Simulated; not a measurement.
# LiMgSbPt: one candidate structure, part 3 of 4

Aim: relax LiMgSbPt from this start, LaNiPO type (P4/nmm, No. 129), and see where it ends.

DFT PBE, scalar-relativistic, plane waves, PAW. The steps go on from the part before.

### 4 The relaxation

input.yaml

```yaml
crystal:
  lattice:
    - [4.3101684816, 0.0, 0.0]
    - [0.0, 4.3101684816, 0.0]
    - [0.0, 0.0, 8.0981804317]
  atoms:
    - { symbol: Li, position: [0.0, 0.0, 0.5] }
    - { symbol: Li, position: [0.5, 0.5, 0.5] }
    - { symbol: Mg, position: [0.5, 0.0, 0.2067436111] }
    - { symbol: Mg, position: [0.0, 0.5, 0.7932563889] }
    - { symbol: Sb, position: [0.5, 0.0, 0.7470676637] }
    - { symbol: Sb, position: [0.0, 0.5, 0.2529323363] }
    - { symbol: Pt, position: [0.0, 0.0, 0.0] }
    - { symbol: Pt, position: [0.5, 0.5, 0.0] }
basis:
  ecutwfc: 420
kpoints:
  mp_grid: { grid: [10, 10, 6] }
hamiltonian:
  xc: pbe
scf:
  occupations: { method: gaussian, width: 0.1 }
output:
  forces: true
  stress: true
  eigenvalues: true
relax:
  adjacent_minimum: "off"
  f_tol: 0.01
  max_steps: 80
  cell: { stress_tol: 0.05 }
```

On the command line:

```console
$ dft run input.yaml --threads 1 --pin off --max-ram 2560MiB --backend cpu --events-out ev --progress --plain --runs-dir out
```

The program printed:

```text
Warning: RAYON_NUM_THREADS=1 ignored (pool sized by the plan → 1); use --threads N
[... 11 set-up lines as earlier in the session ...]
Crystal: 8 atoms, lattice volume = 150.444 Å³
Basis set: ecut = 420 eV, 2915 PW (Γ), exchange–correlation on 60×60×120 points (8 copies of the dense FFT grid, shifted against one another)
Bands: 56, of which v1, the nominal top of the filled ones, is band 46 counted from 1 (45 counted from 0)
[... 1 set-up line as earlier in the session ...]
Space group: P4/nmm (ITA 129), of the structure as read, at distance tolerance 5.3e-5 Å
k-points: 84 of 600
[... 12 set-up lines as earlier in the session ...]
SCF iter   1: F=—  HF=-42275.265407 eV  |F-HF|=—  |Δ(HF+E_count)|=         —  Δρ=3.95e-3  dr2=3.11e-2  ethr=1.77e-3  ⟨swp⟩=7.5  Hψ=18865  notcnv=0  defer=45
preconditioner: auto → Kerker (q_TF=auto, 2.514 Å⁻¹)  [metal: Δε(μ)=0.004 eV  Ē_g=7.214 eV  σ=0.100 eV  W_gap=0.02  n_scr=38 (ndim 8)  ℏωp=18.2 eV  f_vac=0.000  D(μ)=3.16/eV (n_scr^D=16)]
SCF iter   2: F=—  HF=-42275.260768 eV  |F-HF|=—  |Δ(HF+E_count)|=   4.64e-3  Δρ=1.93e-3  dr2=8.79e-3  ethr=3.38e-5  ⟨swp⟩=2.2  Hψ=7344  notcnv=0  defer=52
SCF iter   3: F=—  HF=-42275.259245 eV  |F-HF|=—  |Δ(HF+E_count)|=   1.52e-3  Δρ=9.50e-4  dr2=2.85e-3  ethr=9.55e-6  ⟨swp⟩=1.3  Hψ=4488  notcnv=0  defer=52
SCF iter   4: F=—  HF=-42275.258549 eV  |F-HF|=—  |Δ(HF+E_count)|=   6.96e-4  Δρ=2.49e-4  dr2=1.16e-4  ethr=3.10e-6  ⟨swp⟩=2.0  Hψ=6046  notcnv=0  defer=52
SCF iter   5: F=—  HF=-42275.258536 eV  |F-HF|=—  |Δ(HF+E_count)|=   1.27e-5  Δρ=6.59e-5  dr2=9.38e-6  ethr=1.26e-7  ⟨swp⟩=2.1  Hψ=7146  notcnv=0  defer=52
SCF iter   6: F=—  HF=-42275.258517 eV  |F-HF|=—  |Δ(HF+E_count)|=   1.97e-5  Δρ=2.25e-5  dr2=2.08e-6  ethr=1.02e-8  ⟨swp⟩=2.0  Hψ=8046  notcnv=0  defer=52
SCF iter   7: F=—  HF=-42275.258517 eV  |F-HF|=—  |Δ(HF+E_count)|=   2.59e-7  Δρ=7.38e-6  dr2=3.50e-7  ethr=2.26e-9  ⟨swp⟩=2.0  Hψ=7104  notcnv=0  defer=52
SCF iter   8: F=-42275.258516 eV  HF=-42275.258516 eV  |F-HF|=2.96e-8  |Δ(HF+E_count)|=   4.04e-8  Δρ=2.60e-6  dr2=3.69e-8  ethr=1.09e-10  ⟨swp⟩=9.7  Hψ=19363  notcnv=0
SCF 1 converged in 8 iterations: F = -42275.258516 eV  dr2 = 3.69e-8
relax step   1: F+E_penalty+E_count = -42275.25851644 eV  Δ(F+E_penalty+E_count) = +0.000e0 eV  max|allowed force component| = 5.366e-2 eV/Å  Δτ_max = 0.0000 Å  P = +0.314 GPa  Ω = 150.444 Å³  (8 SCF iters, dr2 threshold 1.00e-7 eV, accepted)
Crystal: 8 atoms, lattice volume = 151.982 Å³
Basis set: ecut = 420 eV, 2979 PW (Γ), exchange–correlation on 60×60×120 points (8 copies of the dense FFT grid, shifted against one another)
[... 2 set-up lines as earlier in the session ...]
iter 1 solved again at ethr=6.16e-5 eV; its pass at ethr=3.10e-3 eV (dr2=5.66e-2 eV) is discarded
SCF iter   1: F=—  HF=-42275.268583 eV  |F-HF|=—  |Δ(HF+E_count)|=         —  Δρ=2.90e-3  dr2=5.76e-2  ethr=6.16e-5  ⟨swp⟩=1.5  Hψ=20892  notcnv=0
preconditioner: auto → Kerker (q_TF=auto, 2.509 Å⁻¹)  [metal: Δε(μ)=0.012 eV  Ē_g=7.177 eV  σ=0.100 eV  W_gap=0.07  n_scr=38 (ndim 8)  ℏωp=18.1 eV  f_vac=0.000  D(μ)=2.94/eV (n_scr^D=16)]
SCF iter   2: F=—  HF=-42275.263287 eV  |F-HF|=—  |Δ(HF+E_count)|=   5.30e-3  Δρ=1.19e-3  dr2=1.27e-2  ethr=6.16e-5  ⟨swp⟩=1.0  Hψ=4704  notcnv=0
SCF iter   3: F=—  HF=-42275.261853 eV  |F-HF|=—  |Δ(HF+E_count)|=   1.43e-3  Δρ=5.28e-4  dr2=3.82e-3  ethr=1.38e-5  ⟨swp⟩=1.8  Hψ=4920  notcnv=0
SCF iter   4: F=—  HF=-42275.261227 eV  |F-HF|=—  |Δ(HF+E_count)|=   6.26e-4  Δρ=1.85e-4  dr2=1.26e-4  ethr=4.15e-6  ⟨swp⟩=1.7  Hψ=5592  notcnv=0
SCF iter   5: F=—  HF=-42275.261206 eV  |F-HF|=—  |Δ(HF+E_count)|=   2.10e-5  Δρ=4.39e-5  dr2=4.18e-6  ethr=1.37e-7  ⟨swp⟩=2.0  Hψ=6681  notcnv=0
SCF iter   6: F=—  HF=-42275.261205 eV  |F-HF|=—  |Δ(HF+E_count)|=   8.26e-7  Δρ=1.59e-5  dr2=6.65e-7  ethr=6.46e-10  ⟨swp⟩=7.9  Hψ=21218  notcnv=0
SCF iter   7: F=-42275.261205 eV  HF=-42275.261205 eV  |F-HF|=4.42e-8  |Δ(HF+E_count)|=   2.07e-7  Δρ=5.68e-6  dr2=9.07e-8  ethr=6.46e-10  ⟨swp⟩=4.5  Hψ=15525  notcnv=0
SCF 2 converged in 7 iterations: F = -42275.261205 eV  dr2 = 9.07e-8
relax step   2: F+E_penalty+E_count = -42275.26120471 eV  Δ(F+E_penalty+E_count) = -2.688e-3 eV  max|allowed force component| = 5.927e-2 eV/Å  Δτ_max = 0.0184 Å  P = -0.493 GPa  Ω = 151.982 Å³  energy of the carried Pulay correction = -2.786e-4 eV  (7 SCF iters, dr2 threshold 5.94e-7 eV, accepted)
Crystal: 8 atoms, lattice volume = 151.268 Å³
Basis set: ecut = 420 eV, 2947 PW (Γ), exchange–correlation on 60×60×120 points (8 copies of the dense FFT grid, shifted against one another)
iter 1 solved again at ethr=6.98e-7 eV; its pass at ethr=3.10e-3 eV (dr2=6.42e-4 eV) is discarded
SCF iter   1: F=—  HF=-42275.263898 eV  |F-HF|=—  |Δ(HF+E_count)|=         —  Δρ=7.27e-4  dr2=5.97e-4  ethr=6.98e-7  ⟨swp⟩=3.0  Hψ=22965  notcnv=0
preconditioner: auto → Kerker (q_TF=auto, 2.511 Å⁻¹)  [metal: Δε(μ)=0.005 eV  Ē_g=7.165 eV  σ=0.100 eV  W_gap=0.03  n_scr=38 (ndim 8)  ℏωp=18.1 eV  f_vac=0.000  D(μ)=2.98/eV (n_scr^D=16)]
SCF iter   2: F=—  HF=-42275.263759 eV  |F-HF|=—  |Δ(HF+E_count)|=   1.39e-4  Δρ=3.91e-4  dr2=1.57e-4  ethr=6.49e-7  ⟨swp⟩=2.2  Hψ=7209  notcnv=0
SCF iter   3: F=—  HF=-42275.263722 eV  |F-HF|=—  |Δ(HF+E_count)|=   3.65e-5  Δρ=1.10e-4  dr2=2.35e-5  ethr=1.70e-7  ⟨swp⟩=2.0  Hψ=6602  notcnv=0
SCF iter   4: F=—  HF=-42275.263717 eV  |F-HF|=—  |Δ(HF+E_count)|=   5.03e-6  Δρ=3.30e-5  dr2=1.81e-6  ethr=2.55e-8  ⟨swp⟩=2.0  Hψ=7451  notcnv=0
SCF iter   5: F=-42275.263717 eV  HF=-42275.263717 eV  |F-HF|=2.43e-8  |Δ(HF+E_count)|=   2.09e-7  Δρ=7.77e-6  dr2=1.38e-7  ethr=8.70e-10  ⟨swp⟩=5.7  Hψ=18838  notcnv=0
SCF 3 converged in 5 iterations: F = -42275.263717 eV  dr2 = 1.38e-7
relax step   3: F+E_penalty+E_count = -42275.26371711 eV  Δ(F+E_penalty+E_count) = -2.512e-3 eV  max|allowed force component| = 2.823e-2 eV/Å  Δτ_max = 0.0088 Å  P = -0.020 GPa  Ω = 151.268 Å³  energy of the carried Pulay correction = -1.495e-4 eV  (5 SCF iters, dr2 threshold 8.00e-7 eV, accepted)
[... from here on, the SCF cycles and remarks between the steps are left out ...]
relax step   4: F+E_penalty+E_count = -42275.26490283 eV  Δ(F+E_penalty+E_count) = -1.186e-3 eV  max|allowed force component| = 1.765e-2 eV/Å  Δτ_max = 0.0033 Å  P = +0.074 GPa  Ω = 151.126 Å³  energy of the carried Pulay correction = -1.239e-4 eV  (5 SCF iters, dr2 threshold 1.06e-7 eV, accepted)
relax step   5: F+E_penalty+E_count = -42275.26678888 eV  Δ(F+E_penalty+E_count) = -1.886e-3 eV  max|allowed force component| = 5.916e-3 eV/Å  Δτ_max = 0.0111 Å  P = +0.102 GPa  Ω = 151.279 Å³  energy of the carried Pulay correction = -1.515e-4 eV  (7 SCF iters, dr2 threshold 5.21e-8 eV, accepted)
relax step   6: F+E_penalty+E_count = -42275.26756828 eV  Δ(F+E_penalty+E_count) = -7.794e-4 eV  max|allowed force component| = 9.183e-3 eV/Å  Δτ_max = 0.0046 Å  P = +0.046 GPa  Ω = 151.536 Å³  energy of the carried Pulay correction = -1.981e-4 eV  (7 SCF iters, dr2 threshold 4.49e-8 eV, accepted)
relax step   7: F+E_penalty+E_count = -42275.29083632 eV  Δ(F+E_penalty+E_count) = -2.327e-2 eV  max|allowed force component| = 6.509e-2 eV/Å  Δτ_max = 0.0157 Å  P = +0.021 GPa  Ω = 152.004 Å³  energy of the carried Pulay correction = -2.825e-4 eV  (9 SCF iters, dr2 threshold 1.45e-8 eV, accepted)
relax step   8: F+E_penalty+E_count = -42275.38517583 eV  Δ(F+E_penalty+E_count) = -9.434e-2 eV  max|allowed force component| = 1.670e-1 eV/Å  Δτ_max = 0.0119 Å  P = +0.148 GPa  Ω = 150.861 Å³  energy of the carried Pulay correction = -7.580e-5 eV  (7 SCF iters, dr2 threshold 8.00e-7 eV, accepted)
relax step   9: F+E_penalty+E_count = -42275.54753882 eV  Δ(F+E_penalty+E_count) = -1.624e-1 eV  max|allowed force component| = 2.288e-1 eV/Å  Δτ_max = 0.0364 Å  P = +0.248 GPa  Ω = 148.222 Å³  energy of the carried Pulay correction = +4.076e-4 eV  (7 SCF iters, dr2 threshold 8.00e-7 eV, accepted)
relax step  10: F+E_penalty+E_count = -42275.70679181 eV  Δ(F+E_penalty+E_count) = -1.593e-1 eV  max|allowed force component| = 3.218e-1 eV/Å  Δτ_max = 0.0491 Å  P = +0.744 GPa  Ω = 144.322 Å³  energy of the carried Pulay correction = +1.138e-3 eV  (7 SCF iters, dr2 threshold 8.00e-7 eV, accepted)
relax step  11: F+E_penalty+E_count = -42275.69808813 eV  Δ(F+E_penalty+E_count) = +8.704e-3 eV  max|allowed force component| = 4.928e-1 eV/Å  Δτ_max = 0.1326 Å  P = +2.186 GPa  Ω = 137.885 Å³  energy of the carried Pulay correction = +2.387e-3 eV  (7 SCF iters, dr2 threshold 8.00e-7 eV, rejected (line search))
relax step  12: F+E_penalty+E_count = -42275.76258650 eV  Δ(F+E_penalty+E_count) = -5.579e-2 eV  max|allowed force component| = 1.969e-1 eV/Å  Δτ_max = 0.0520 Å  P = +0.014 GPa  Ω = 143.864 Å³  energy of the carried Pulay correction = +1.225e-3 eV  (11 SCF iters, accepted)
relax step  13: F+E_penalty+E_count = -42275.74072344 eV  Δ(F+E_penalty+E_count) = +2.186e-2 eV  max|allowed force component| = 4.444e-1 eV/Å  Δτ_max = 0.0963 Å  P = -0.300 GPa  Ω = 141.999 Å³  energy of the carried Pulay correction = +1.582e-3 eV  (7 SCF iters, dr2 threshold 8.00e-7 eV, rejected (line search))
relax step  14: F+E_penalty+E_count = -42275.77197921 eV  Δ(F+E_penalty+E_count) = -9.393e-3 eV  max|allowed force component| = 3.536e-2 eV/Å  Δτ_max = 0.0466 Å  P = +0.166 GPa  Ω = 142.659 Å³  energy of the carried Pulay correction = +1.455e-3 eV  (11 SCF iters, accepted)
relax step  15: F+E_penalty+E_count = -42275.77220533 eV  Δ(F+E_penalty+E_count) = -2.261e-4 eV  max|allowed force component| = 7.966e-4 eV/Å  Δτ_max = 0.0036 Å  P = -0.002 GPa  Ω = 142.851 Å³  energy of the carried Pulay correction = +1.418e-3 eV  (5 SCF iters, dr2 threshold 1.01e-7 eV, accepted)
relax step  16: F+E_penalty+E_count = -42275.79449195 eV  Δ(F+E_penalty+E_count) = -2.229e-2 eV  max|allowed force component| = 1.291e-3 eV/Å  Δτ_max = 0.0000 Å  P = +0.358 GPa  Ω = 142.851 Å³  stress off target by 5.42e-1 GPa  SCF on the basis re-selected at this cell (its energy is not comparable with the rows above)  (8 SCF iters)
relax step  17: F+E_penalty+E_count = -42275.79660889 eV  Δ(F+E_penalty+E_count) = -2.117e-3 eV  max|allowed force component| = 2.210e-3 eV/Å  Δτ_max = 0.0017 Å  P = +0.063 GPa  Ω = 143.445 Å³  energy of the carried Pulay correction = -1.178e-4 eV  (5 SCF iters, dr2 threshold 7.34e-7 eV, accepted)
relax step  18: F+E_penalty+E_count = -42275.79664358 eV  Δ(F+E_penalty+E_count) = -3.469e-5 eV  max|allowed force component| = 4.433e-4 eV/Å  Δτ_max = 0.0012 Å  P = +0.000 GPa  Ω = 143.578 Å³  energy of the carried Pulay correction = -1.443e-4 eV  (6 SCF iters, dr2 threshold 2.07e-8 eV, accepted)
iter 1 solved again at ethr=1.18e-7 eV; its pass at ethr=3.10e-3 eV (dr2=1.08e-4 eV) is discarded
SCF iter   1: F=—  HF=-42275.796857 eV  |F-HF|=—  |Δ(HF+E_count)|=         —  Δρ=4.64e-5  dr2=8.92e-8  ethr=1.18e-7  ⟨swp⟩=3.2  Hψ=31513  notcnv=0
preconditioner: auto → Kerker (q_TF=auto, 2.533 Å⁻¹)  [metal: Δε(μ)=0.026 eV  Ē_g=7.322 eV  σ=0.100 eV  W_gap=0.14  n_scr=36 (ndim 8)  ℏωp=18.6 eV  f_vac=0.000  D(μ)=0.99/eV (n_scr^D=2)]
SCF iter   2: F=—  HF=-42275.796776 eV  |F-HF|=—  |Δ(HF+E_count)|=   8.18e-5  Δρ=2.36e-5  dr2=2.35e-8  ethr=9.70e-11  ⟨swp⟩=2.8  Hψ=8923  notcnv=0
SCF iter   3: F=—  HF=-42275.796780 eV  |F-HF|=—  |Δ(HF+E_count)|=   4.12e-6  Δρ=1.20e-6  dr2=9.71e-10  ethr=2.56e-11  ⟨swp⟩=2.0  Hψ=7727  notcnv=0
SCF iter   4: F=—  HF=-42275.796780 eV  |F-HF|=—  |Δ(HF+E_count)|=   5.76e-9  Δρ=3.73e-7  dr2=3.00e-10  ethr=1.06e-12  ⟨swp⟩=2.0  Hψ=6971  notcnv=0
SCF iter   5: F=-42275.796780 eV  HF=-42275.796780 eV  |F-HF|=2.91e-11  |Δ(HF+E_count)|=  2.91e-11  Δρ=1.30e-7  dr2=5.57e-11  ethr=1.00e-12  ⟨swp⟩=4.3  Hψ=17852  notcnv=0
SCF 19 converged in 5 iterations: F = -42275.796780 eV  dr2 = 5.57e-11
relax step  19: F+E_penalty+E_count = -42275.79677964 eV  Δ(F+E_penalty+E_count) = -1.361e-4 eV  max|allowed force component| = 4.112e-4 eV/Å  Δτ_max = 0.0000 Å  P = -0.000 GPa  Ω = 143.578 Å³  stress off target by 7.06e-4 GPa  SCF on the basis re-selected at this cell (its energy is not comparable with the rows above)  (5 SCF iters)
basis re-selected at this cell: Δ(F+E_penalty+E_count) = -1.361e-4 eV, ΔP = -0.001 GPa vs the last step (what re-selecting the basis moved, of the pressure what is left beyond the Pulay correction that the steps carried, after the strain that the cell walked since its last selection, with what the two solves' SCF thresholds leave and, on support functions, any second-order correction that the steps lacked; it is no measure of the basis error at this ecutwfc). This SCF's stress stands 7.06e-4 GPa from its target on what of the cell is left free (relax.cell.stress_tol is 5.00e-2 GPa) and its largest allowed force component is 4.11e-4 eV/Å (relax.f_tol is 1.00e-2 eV/Å): within both
SCF converged after 5 iterations
Free energy (F): -42275.796780 eV
Harris-Foulkes:  -42275.796780 eV  (|F-HF|=2.91e-11)
Internal energy: -42275.791813 eV  (E = F + TS)
E sigma→0 (E₀):  -42275.794296 eV
Entropy (-TS):   -0.004967 eV (-0.621 meV/atom)
Fermi energy:    11.900432 eV
--- Per-component energies (eV) ---
  E_band       = -1657.031847
  E_kinetic    = 1893.076474
  E_local      = -11314.411016  (includes V_loc(G=0)·N_el)
  E_nonlocal   = 1252.778251
  E_hartree    = 4535.834873
  E_xc         = -882.494114
  E_vxc        = -904.286931  (∫ρ·V_xc dr)
  E_paw        = -28690.527749  (= ΣΔE_a)
  E_vpaw       = -1655.858739  (= ΣTr[D̂ρ^β])
  E_aug_tail   = 0.000446  (compensation charges beyond the density's cutoff)
  E_ewald      = -9070.048978
  E_smearing   = -0.004967  (= −TS)
  E_closure    = 0.000000  (closes the sum)
  Σ components = -42275.796780   (vs F -42275.796780, Δ=0.00e0)
--- Forces (eV/Å), atoms counted from 1 ---
  atom   1  Li     0.00000000     0.00000000     0.00000000
  atom   2  Li     0.00000000     0.00000000     0.00000000
  atom   3  Mg     0.00000000     0.00000000     0.00039107
  atom   4  Mg     0.00000000     0.00000000    -0.00039107
  atom   5  Sb     0.00000000     0.00000000    -0.00041124
  atom   6  Sb     0.00000000     0.00000000     0.00041124
  atom   7  Pt     0.00000000     0.00000000     0.00000000
  atom   8  Pt     0.00000000     0.00000000    -0.00000000
  max |Σ_I F_I| component: 2.09e-17 eV/Å
--- Stress (GPa, compression-positive) ---
       -0.000706       0.000000       0.000000
        0.000000      -0.000706       0.000000
        0.000000       0.000000       0.000480
  P = ⅓ Tr σ = -0.0003 GPa (-0.003 kbar)
--- Band table (eV; the first three rows and the last of 84) ---
  k-point 0: bands = ["-86.1040", "-86.1034", "-64.1726", "-64.1726", "-40.3825", "-40.3796", "-40.3748", "-40.3748", "-40.3582", "-40.3582", "-34.6142", "-34.6109", "-30.9455", "-30.9453", "-30.9181", "-30.9181", "-30.9181", "-30.9181", "-17.3377", "-17.3363", "-17.3311", "-17.3311", "-17.3308", "-17.3295", "-17.3285", "-17.3285", "-17.3280", "-17.3258", "0.6713", "2.2268", "6.0443", "7.1099", "7.5623", "7.5623", "7.9798", "8.0432", "8.0432", "8.8665", "9.3457", "9.3457", "9.4086", "9.5414", "9.6773", "10.4294", "11.1157", "11.7371", "12.6070", "12.6070", "13.8651", "13.8651", "13.8915", "14.0084", "16.2998", "16.2998", "17.8238", "18.3956"]
  k-point 1: bands = ["-86.1040", "-86.1034", "-64.1726", "-64.1726", "-40.3825", "-40.3796", "-40.3748", "-40.3748", "-40.3582", "-40.3582", "-34.6142", "-34.6109", "-30.9456", "-30.9453", "-30.9181", "-30.9181", "-30.9180", "-30.9180", "-17.3377", "-17.3363", "-17.3310", "-17.3310", "-17.3307", "-17.3294", "-17.3286", "-17.3286", "-17.3279", "-17.3259", "0.7492", "2.1129", "6.0020", "7.0904", "7.3944", "7.3944", "7.9812", "8.2640", "8.2640", "8.8598", "8.9717", "9.3980", "9.3980", "9.5414", "10.2003", "10.4295", "11.5367", "11.7425", "12.2300", "12.2300", "13.8165", "14.0414", "14.1005", "14.1005", "16.7367", "16.7367", "17.6511", "17.6562"]
  k-point 2: bands = ["-86.1040", "-86.1034", "-64.1726", "-64.1726", "-40.3825", "-40.3796", "-40.3748", "-40.3748", "-40.3582", "-40.3582", "-34.6142", "-34.6109", "-30.9456", "-30.9453", "-30.9181", "-30.9181", "-30.9180", "-30.9180", "-17.3376", "-17.3363", "-17.3308", "-17.3308", "-17.3304", "-17.3293", "-17.3289", "-17.3289", "-17.3276", "-17.3263", "0.9614", "1.8262", "6.0181", "6.8931", "7.2054", "7.2054", "7.9840", "8.5310", "8.5310", "8.6748", "8.8464", "9.5414", "9.6053", "9.6053", "10.4295", "10.9244", "11.5483", "11.5483", "11.7538", "12.4346", "13.6809", "14.1320", "14.6603", "14.6603", "15.7959", "16.4939", "16.4939", "17.3967"]
  k-point 83: bands = ["-86.1037", "-86.1037", "-64.1726", "-64.1726", "-40.3811", "-40.3811", "-40.3763", "-40.3763", "-40.3567", "-40.3567", "-34.6125", "-34.6125", "-30.9452", "-30.9452", "-30.9186", "-30.9186", "-30.9181", "-30.9181", "-17.3359", "-17.3359", "-17.3307", "-17.3307", "-17.3302", "-17.3302", "-17.3292", "-17.3292", "-17.3272", "-17.3272", "2.0145", "2.0145", "5.9161", "5.9161", "7.1776", "7.1776", "7.7347", "7.7347", "8.5396", "8.5396", "8.6949", "8.6949", "8.9270", "8.9270", "9.3270", "9.3270", "10.5503", "10.5503", "14.4898", "14.4898", "15.4467", "15.4467", "16.2065", "16.2065", "17.1472", "17.1472", "18.2676", "18.2676"]
--- Relaxed structure (17 steps of the walk, 15 accepted, 2 SCFs on fresh bases) ---
  F+E_penalty+E_count = -42275.79677964 eV   max|allowed force component| = 4.112e-4 eV/Å   (the final SCF, on the basis selected at the relaxed cell)
  cell:  # Å, volume = 143.5779 Å³
    - [4.896063747480803, 2.0192640548051115e-33, 0.0]
    - [3.580047865282492e-33, 4.896063747480803, 0.0]
    - [0.0, 0.0, 5.989539563220254]
  atoms:
    - { symbol: Li, position: [7.012326983821972e-35, -8.175229996384857e-35, 0.49999999999999994] }
    - { symbol: Li, position: [0.5, 0.5, 0.49999999999999994] }
    - { symbol: Mg, position: [0.5, -5.8254240967033725e-36, 0.21913587580628976] }
    - { symbol: Mg, position: [-2.762167380684071e-35, 0.5, 0.7808641241937102] }
    - { symbol: Sb, position: [0.5, 6.992690722821851e-35, 0.7331227348851177] }
    - { symbol: Sb, position: [3.32987350426543e-34, 0.5, 0.26687726511488225] }
    - { symbol: Pt, position: [-2.8315488362178454e-34, 5.805787835703256e-35, -2.6776439019348987e-20] }
    - { symbol: Pt, position: [0.5, 0.5, -2.6776439019349282e-20] }
```

Run time: 17 min. Hardware: 1 thread of Arm Neoverse V1, shared host; peak memory 0.78 GiB.

Step by step:

```
step  energy from step 1 (eV/cell)  largest force component (eV/Å)  pressure (GPa)  volume (Å³)
   1                        0.0000                          0.0537            0.31       150.44
   2                       -0.0027                          0.0593           -0.49       151.98
   3                       -0.0052                          0.0282           -0.02       151.27
   4                       -0.0064                          0.0176            0.07       151.13
   5                       -0.0083                          0.0059            0.10       151.28
   6                       -0.0091                          0.0092            0.05       151.54
   7                       -0.0323                          0.0651            0.02       152.00
   8                       -0.1267                          0.1670            0.15       150.86
   9                       -0.2890                          0.2288            0.25       148.22
  10                       -0.4483                          0.3218            0.74       144.32
  11                       -0.4396                          0.4928            2.19       137.88
  12                       -0.5041                          0.1969            0.01       143.86
  13                       -0.4822                          0.4444           -0.30       142.00
  14                       -0.5135                          0.0354            0.17       142.66
  15                       -0.5137                          0.0008            0.00       142.85
  16                       -0.5360                          0.0013            0.36       142.85
  17                       -0.5381                          0.0022            0.06       143.44
  18                       -0.5381                          0.0004            0.00       143.58
  19                       -0.5383                          0.0004            0.00       143.58
```

Step 1 is the start. Steps 16, 19 each repeat the geometry before them on a plane-wave basis chosen anew, so the energy can jump there without any move. Steps 11, 13 were tried and not accepted.

|  | before | after | change |
| --- | --- | --- | --- |
| a (Å) | 4.310 | 4.896 | +13.6 % |
| b (Å) | 4.310 | 4.896 | +13.6 % |
| c (Å) | 8.098 | 5.990 | -26.0 % |
| volume (Å³/atom) | 18.81 | 17.95 | -4.6 % |
| shortest distance (Å) | 2.729 | 2.778 | +1.8 % |
| space group (0.01 Å) | P4/nmm | P4/nmm | same |

Forces and stress were held to the start's 16 operations: a distortion of lower symmetry was not tested.

[end of part 3 of 4]
